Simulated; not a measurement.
RaF2:

```xyz
3
Lattice="0.0000 3.1840 3.1840 3.1840 0.0000 3.1840 3.1840 3.1840 0.0000" Properties=species:S:1:pos:R:3 pbc="T T T"
Ra    0.0000    0.0000    0.0000
F     4.7760    4.7760    4.7760
F     1.5920    1.5920    1.5920
```

- Program: an electronic-structure code
- Task: relaxation of cell and atoms
- Functional: PBE
- Potentials or basis: all-electron LAPW, scalar-relativistic
- Basis error allowed: 0.002 eV/atom
- k mesh: 7 × 7 × 7
- Occupations: fermi-dirac, width 0.05 eV
- Spin: no spin polarisation

At the start: volume 21.52 Å³/atom.

Task: Where does the relaxation end?

Result: Over 4 steps the energy falls by 4.1 meV/atom and the volume is 22.27 Å³/atom (+3.5 %); space group Fm-3m (No. 225, to 0.05 Å).

The path:
```tsv
step	energy change (eV)	largest force (eV/Å)	volume (Å³)
1	0.0000	0.0000	64.56
2	-0.0123	0.0000	66.99
3	-0.0124	0.0000	66.82
4	-0.0124	0.0000	66.82
```

Final structure:
```
Ra F
1.0
     0.00000    3.22074    3.22074
     3.22074    0.00000    3.22074
     3.22074    3.22074    0.00000
Ra F
1 2
Direct
  0.00000 0.00000 0.00000
  0.75000 0.75000 0.75000
  0.25000 0.25000 0.25000
```

The PBE cell relaxation behind this (3 atoms in its input) needed 15 s on 2 threads of AMD EPYC 7R43 (Zen 3), with a peak memory of 0.35 GiB. The command was `dft run input.yaml --threads 2 --pin off --max-ram 6144MiB --backend cpu --events-out ev --progress --plain --runs-dir out`. The host was shared with other jobs. The program was a development build.
